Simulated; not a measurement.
**BH3P2: interaction energy of a dimer with the counterpoise correction, by script**

How strongly do two molecules of BH3P2 bind, and how much of that is basis error? Wanted for BH3P2: the interaction energy of a dimer with the counterpoise correction. SMILES: B1PP1.

Computed with an electronic-structure code through its Python package. Level of theory: r2SCAN/cc-pVDZ.

### Step 1. Starting point

Bond lengths: B1–P2 2.003 Å, B1–P3 1.943 Å, P2–P3 2.042 Å, B1–H4 1.145 Å, P2–H5 1.467 Å, P3–H6 1.450 Å. Angles: B1–P2–P3 57.4°, B1–P2–H5 91.2°, P3–P2–H5 95.3°, P2–B1–P3 62.3°, P2–B1–H4 145.6°, P3–B1–H4 151.8°, B1–P3–P2 60.3°, B1–P3–H6 95.8°, P2–P3–H6 94.8°.

No structure file is read: the coordinates are typed or built in the script.

### Step 2. Script

bh3p2.py

```python
# -*- coding: utf-8 -*-
"""Interaction energy of two BH3P2 molecules, with the counterpoise correction."""

import dft

BASIS_SET = "cc-pVDZ"
FUNCTIONAL = "r2scan"

FIRST = [
    ("B", (-0.7421, -0.4348, -0.389)),
    ("P", (0.7023, 0.9502, -0.4739)),
    ("P", (0.4777, -0.3092, 1.1181)),
    ("H", (-1.6709, -0.8644, -0.9028)),
    ("H", (1.5679, 0.0464, -1.2403)),
    ("H", (-0.3349, 0.612, 1.888)),
]
SECOND = [
    ("B", (-1.1122, -4.0477, -1.5533)),
    ("P", (-2.1043, -3.8812, -3.2852)),
    ("P", (-3.0502, -3.9334, -1.4759)),
    ("H", (-0.0893, -4.197, -1.0606)),
    ("H", (-1.9092, -2.4268, -3.2939)),
    ("H", (-3.2825, -5.3641, -1.5015)),
]

def energy(atoms, ghosts=()):
    molecule = dft.Crystal.molecule()
    for symbol, xyz in atoms:
        molecule = molecule.atom(symbol, xyz)
    calc = (
        molecule.calculation()
        .basis(gaussian=BASIS_SET)
        .functional(FUNCTIONAL)
    )
    deck = calc.input()
    if ghosts:
        deck = deck.set(dft.key.basis.gaussian.ghost_atoms, [{"symbol": s, "position_ang": list(xyz)} for s, xyz in ghosts])
    return dft.Session.from_dict(deck).plan().execute().report["free_energy_ev"]


def main():
    # monomers in their own basis and in the basis of the dimer
    both = energy(FIRST + SECOND)
    alone = energy(FIRST) + energy(SECOND)
    ghosted = energy(FIRST, SECOND) + energy(SECOND, FIRST)
    print(f"dimer {both:.6f} eV")
    print(f"interaction, uncorrected   {23.060548 * (both - alone):8.3f} kcal/mol")
    print(f"interaction, counterpoise  {23.060548 * (both - ghosted):8.3f} kcal/mol")
    print(f"basis-set superposition    {23.060548 * (alone - ghosted):8.3f} kcal/mol")


if __name__ == "__main__":
    main()
```

### Step 3. What the engine is handed

The engine receives this input (first run):

```yaml
crystal:
  periodic: [false, false, false]
  atoms:
    - { symbol: B, position_ang: [-0.7421, -0.4348, -0.389] }
    - { symbol: P, position_ang: [0.7023, 0.9502, -0.4739] }
    - { symbol: P, position_ang: [0.4777, -0.3092, 1.1181] }
    - { symbol: H, position_ang: [-1.6709, -0.8644, -0.9028] }
    - { symbol: H, position_ang: [1.5679, 0.0464, -1.2403] }
    - { symbol: H, position_ang: [-0.3349, 0.612, 1.888] }
    - { symbol: B, position_ang: [-1.1122, -4.0477, -1.5533] }
    - { symbol: P, position_ang: [-2.1043, -3.8812, -3.2852] }
    - { symbol: P, position_ang: [-3.0502, -3.9334, -1.4759] }
    - { symbol: H, position_ang: [-0.0893, -4.197, -1.0606] }
    - { symbol: H, position_ang: [-1.9092, -2.4268, -3.2939] }
    - { symbol: H, position_ang: [-3.2825, -5.3641, -1.5015] }
basis:
  gaussian:
    orbitals: cc-pVDZ
hamiltonian:
  xc: r2scan
```

### Step 4. Running it

Started as:

```sh
$ python bh3p2.py
```

The program printed:

```text
dimer -38598.223100 eV
interaction, uncorrected     -0.414 kcal/mol
interaction, counterpoise    -0.226 kcal/mol
basis-set superposition       0.187 kcal/mol
```

It took 32 s on 1 thread of Arm Neoverse V1, shared host; peak memory 0.28 GiB.

### Step 5. What changed from run to run

The engine's inputs for some of the other runs:

Run 2, against run 1:

```diff
@@ -10,6 +9,0 @@
-    - { symbol: B, position_ang: [-1.1122, -4.0477, -1.5533] }
-    - { symbol: P, position_ang: [-2.1043, -3.8812, -3.2852] }
-    - { symbol: P, position_ang: [-3.0502, -3.9334, -1.4759] }
-    - { symbol: H, position_ang: [-0.0893, -4.197, -1.0606] }
-    - { symbol: H, position_ang: [-1.9092, -2.4268, -3.2939] }
-    - { symbol: H, position_ang: [-3.2825, -5.3641, -1.5015] }
```

Run 3, against run 1:

```diff
@@ -4,6 +3,0 @@
-    - { symbol: B, position_ang: [-0.7421, -0.4348, -0.389] }
-    - { symbol: P, position_ang: [0.7023, 0.9502, -0.4739] }
-    - { symbol: P, position_ang: [0.4777, -0.3092, 1.1181] }
-    - { symbol: H, position_ang: [-1.6709, -0.8644, -0.9028] }
-    - { symbol: H, position_ang: [1.5679, 0.0464, -1.2403] }
-    - { symbol: H, position_ang: [-0.3349, 0.612, 1.888] }
```

Run 4, against run 1:

```diff
@@ -10,6 +9,0 @@
-    - { symbol: B, position_ang: [-1.1122, -4.0477, -1.5533] }
-    - { symbol: P, position_ang: [-2.1043, -3.8812, -3.2852] }
-    - { symbol: P, position_ang: [-3.0502, -3.9334, -1.4759] }
-    - { symbol: H, position_ang: [-0.0893, -4.197, -1.0606] }
-    - { symbol: H, position_ang: [-1.9092, -2.4268, -3.2939] }
-    - { symbol: H, position_ang: [-3.2825, -5.3641, -1.5015] }
@@ -18,0 +13,7 @@
+    ghost_atoms:
+      - { symbol: B, position_ang: [-1.1122, -4.0477, -1.5533] }
+      - { symbol: P, position_ang: [-2.1043, -3.8812, -3.2852] }
+      - { symbol: P, position_ang: [-3.0502, -3.9334, -1.4759] }
+      - { symbol: H, position_ang: [-0.0893, -4.197, -1.0606] }
+      - { symbol: H, position_ang: [-1.9092, -2.4268, -3.2939] }
+      - { symbol: H, position_ang: [-3.2825, -5.3641, -1.5015] }
```

### Step 6. The engine's runs

The 5 runs, in the order started:

```csv
run,system,ghost atoms,energy (eV),SCF cycles,CPU time (s)
1,B2H6P4,not set,-38598.2231,18,12
2,BH3P2,not set,-19299.1024,16,2.8
3,BH3P2,not set,-19299.1027,16,2.8
4,BH3P2,a list of 6,-19299.1049,17,7.1
5,BH3P2,a list of 6,-19299.1084,17,7.1
```

Totals carry meaning only in balanced differences at one level of theory.

### Step 7. Summary of results

| quantity | value |
| --- | --- |
| interaction energy, uncorrected | -0.414 kcal/mol |
| interaction energy, counterpoise | -0.226 kcal/mol |
| runs compared | 5 |

**Reading.** The counterpoise correction takes away 45 % of the apparent binding. Uncorrected it is -0.414 kcal/mol, with the counterpoise correction -0.226 kcal/mol; the difference, 0.188 kcal/mol, is the superposition error. Notes:
- The dimer is a generated trial pose of unrelaxed monomers, not a minimum, so the figure is no binding energy, and the basis set is small.
- This level lacks the dispersion part of the attraction (electrostatics and induction are there), which can decide the sign where the interaction is weak.
